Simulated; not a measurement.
# Bi: a trial structure relaxed, part 2 of 2

Where does this trial cell of Bi go when cell and atoms are let free?

DFT PBE, scalar-relativistic, plane waves, PAW. Earlier steps stand in the parts before.

## 4. Full relaxation

The end of the coarse run is made exact in the group found at a tolerance of 0.06 Å and reduced to its primitive cell.

input.yaml

```yaml
crystal:
  lattice:
    - [-4.2502673545, 4.2502673545, 4.2502673545]
    - [4.2502673545, -4.2502673545, 4.2502673545]
    - [4.2502673545, 4.2502673545, -4.2502673545]
  atoms:
    - { symbol: Bi, position: [0.75, 0.75, 0.75] }
    - { symbol: Bi, position: [0.5, 0.0, 0.75] }
    - { symbol: Bi, position: [0.0, 0.75, 0.5] }
    - { symbol: Bi, position: [0.75, 0.5, 0.0] }
basis:
  ecutwfc: 420
kpoints:
  mp_grid: { grid: [8, 8, 8] }
hamiltonian:
  xc: pbe
scf:
  occupations: { method: gaussian, width: 0.1 }
output:
  forces: true
  stress: true
  eigenvalues: true
relax:
  adjacent_minimum: "off"
  f_tol: 0.01
  max_steps: 80
  cell: { stress_tol: 0.05 }
```

On the command line:

```sh
$ dft run input.yaml --threads 1 --pin off --max-ram 2560MiB --backend cpu --events-out ev --progress --plain --runs-dir out
```

Output, cut to the lines that bear on the results:

```text
Warning: RAYON_NUM_THREADS=1 ignored (pool sized by the plan → 1); use --threads N
[...]
Pseudopotentials: kind: paw
Pseudopotential: Bi, paw, valence charge 15, recommended cutoff 420 eV (normal), Bi.paw
Functional definition: PBE
[...]
Crystal: 4 atoms, lattice volume = 307.120 Å³
Basis set: ecut = 420 eV, 5979 PW (Γ), exchange–correlation on 100×100×100 points (8 copies of the dense FFT grid, shifted against one another)
Bands: 36, of which v1, the nominal top of the filled ones, is band 30 counted from 1 (29 counted from 0)
Symmetry: 24 space group operations
Space group: I4132 (ITA 214), of the structure as read, at distance tolerance 6.7e-5 Å
k-points: 29 of 512 (time reversal used)
[...]
SCF iter   1: F=—  HF=-49583.419312 eV  |F-HF|=—  |Δ(HF+E_count)|=         —  Δρ=1.91e-3  dr2=2.74e-2  ethr=1.77e-3  ⟨swp⟩=6.3  Hψ=4277  notcnv=0
[...]
  atom   3  Bi     0.00000000     0.00000000     0.00000000
  atom   4  Bi     0.00000000    -0.00000000    -0.00000000
[...]
--- Stress (GPa, compression-positive) ---
       -0.001042       0.000000       0.000000
        0.000000      -0.001042       0.000000
       -0.000000       0.000000      -0.001042
  P = ⅓ Tr σ = -0.0010 GPa (-0.010 kbar)
--- Band table (eV; the first three rows and the last of 29) ---
[...]
--- Relaxed structure (2 steps of the walk, 2 accepted, 1 SCFs on fresh bases) ---
  F+E_penalty+E_count = -49583.42083081 eV   max|allowed force component| = 5.956e-17 eV/Å   (the final SCF, on the basis selected at the relaxed cell)
  cell:  # Å, volume = 310.7830 Å³
    - [-4.267096170601278, 4.267096170601278, 4.267096170601278]
    - [4.267096170601278, -4.267096170601278, 4.267096170601278]
    - [4.267096170601278, 4.267096170601278, -4.267096170601278]
  atoms:
    - { symbol: Bi, position: [0.7499999999999999, 0.7499999999999999, 0.7499999999999999] }
    - { symbol: Bi, position: [0.5, 0.0, 0.75] }
    - { symbol: Bi, position: [0.0, 0.75, 0.5] }
    - { symbol: Bi, position: [0.75, 0.5, 0.0] }
```

Wall time 94 s (1 thread of Arm Neoverse V1, shared host); peak memory 0.55 GiB.

Step by step:

| step | E - E(step 1) (eV/cell) | largest force component (eV/Å) | pressure (GPa) | volume (Å³) |
| --- | --- | --- | --- | --- |
| 1 | 0.0000 | 0.0000 | 0.18 | 307.12 |
| 2 | -0.0018 | 0.0000 | 0.00 | 310.78 |
| 3 | -0.0021 | 0.0000 | 0.00 | 310.78 |

Step 1 is the start. Step 3 repeats the geometry before it on a plane-wave basis chosen anew for that cell, so its energy need not be comparable with the rows above.

Lengths and angles in the start's conventional setting:

|  | before | after | change |
| --- | --- | --- | --- |
| a (Å) | 8.501 | 8.534 | +0.4 % |
| b (Å) | 8.501 | 8.534 | +0.4 % |
| c (Å) | 8.501 | 8.534 | +0.4 % |
| volume (Å³/atom) | 76.78 | 77.70 | +1.2 % |
| shortest distance (Å) | 3.005 | 3.017 | +0.4 % |
| space group (0.01 Å) | I4_132 | I4_132 | same |

Forces and stress were held to the start's 24 operations: a distortion of lower symmetry was not tested.

## 5. Changing settings: xc rpbe, eigensolver.kind davidson, accuracy high, ecutwfc left out

Edit input.yaml of step 4 so:

```diff
@@ -10,4 +10,2 @@
     - { symbol: Bi, position: [0.75, 0.5, 0.0] }
-basis:
-  ecutwfc: 420
 kpoints:
@@ -15,9 +13,10 @@
 hamiltonian:
-  xc: pbe
+  xc: rpbe
 scf:
   occupations: { method: gaussian, width: 0.1 }
+  eigensolver: { kind: davidson }
 output:
   forces: true
+  eigenvalues: true
   stress: true
-  eigenvalues: true
 relax:
@@ -27 +26,2 @@
   cell: { stress_tol: 0.05 }
+accuracy: high
```

On the command line:

```sh
$ dft run input.yaml --threads 1 --pin off --max-ram 2560MiB --backend cpu --events-out ev --progress --plain --runs-dir out
```

Output, cut to the lines that bear on the results:

```text
Warning: RAYON_NUM_THREADS=1 ignored (pool sized by the plan → 1); use --threads N
[...]
[... 2 set-up lines as earlier in the session ...]
Functional definition: RPBE
[...]
Crystal: 4 atoms, lattice volume = 307.120 Å³
Basis set: ecut = 420 eV, 5979 PW (Γ), exchange–correlation on 120×120×120 points (8 copies of the dense FFT grid, shifted against one another)
Bands: 36, of which v1, the nominal top of the filled ones, is band 30 counted from 1 (29 counted from 0)
[... 2 set-up lines as earlier in the session ...]
k-points: 29 of 512 (time reversal used)
[...]
SCF iter   1: F=—  HF=-49646.151170 eV  |F-HF|=—  |Δ(HF+E_count)|=         —  Δρ=2.21e-3  dr2=3.97e-2  ethr=1.77e-3  ⟨swp⟩=9.1  Hψ=4249  notcnv=0
[...]
  atom   4  Bi     0.00000000    -0.00000000    -0.00000000
[...]
--- Stress (GPa, compression-positive) ---
        0.012802       0.000000       0.000000
        0.000000       0.012802       0.000000
       -0.000000       0.000000       0.012802
  P = ⅓ Tr σ = 0.0128 GPa (0.128 kbar)
--- Band table (eV; the first three rows and the last of 29) ---
[...]
--- Relaxed structure (2 steps of the walk, 2 accepted, 1 SCFs on fresh bases) ---
  F+E_penalty+E_count = -49646.17555976 eV   max|allowed force component| = 3.990e-17 eV/Å   (the final SCF, on the basis selected at the relaxed cell)
  cell:  # Å, volume = 320.4776 Å³
    - [-4.3110121891152415, 4.3110121891152415, 4.3110121891152415]
    - [4.3110121891152415, -4.3110121891152415, 4.3110121891152415]
    - [4.3110121891152415, 4.3110121891152415, -4.3110121891152415]
  atoms:
    - { symbol: Bi, position: [0.75, 0.75, 0.75] }
    - { symbol: Bi, position: [0.4999999999999999, 0.0, 0.7499999999999999] }
    - { symbol: Bi, position: [0.0, 0.7499999999999999, 0.4999999999999999] }
    - { symbol: Bi, position: [0.7499999999999999, 0.4999999999999999, 0.0] }
```

Run time: 2.1 min. Hardware: 1 thread of Arm Neoverse V1, shared host; peak memory 0.6 GiB.

```csv
run,ending,energy change,pressure (GPa),gap (eV),force (eV/Å),cycles,time
step 4,converged,-,0.0,0.00,0.00,-,94 s
variant,converged,not comparable,0.0,0.00,0.00,-,2.1 min
```

After a change of functional the difference of the totals has no physical meaning; the final volume goes from 310.78 to 320.48 Å³. The accuracy level changed too.

## 6. Summary of results

This closing draws on all 2 parts. Changes of volume or cell count from the first structure of part 1.

| quantity | value |
| --- | --- |
| symmetry at the end (tolerance 0.05 Å) | space group I4_132 (No. 214) |
| conventional cell | a = 8.534 Å, b = 8.534 Å, c = 8.534 Å, α = 90.00°, β = 90.00°, γ = 90.00° |
| volume | 77.70 Å³/atom |
| energy over the standard state | +0.70 eV/atom |
| gap on the mesh | none (metal) |

What this shows: The space group I4_132 (No. 214) is kept, and the volume per atom grows by 19.7 % from the first guess. It lies above the element's standard state, so it is metastable at best. No finished test with a distortion of lower symmetry is shown, so the end may be a saddle point. The runs treat Bi without spin-orbit coupling.
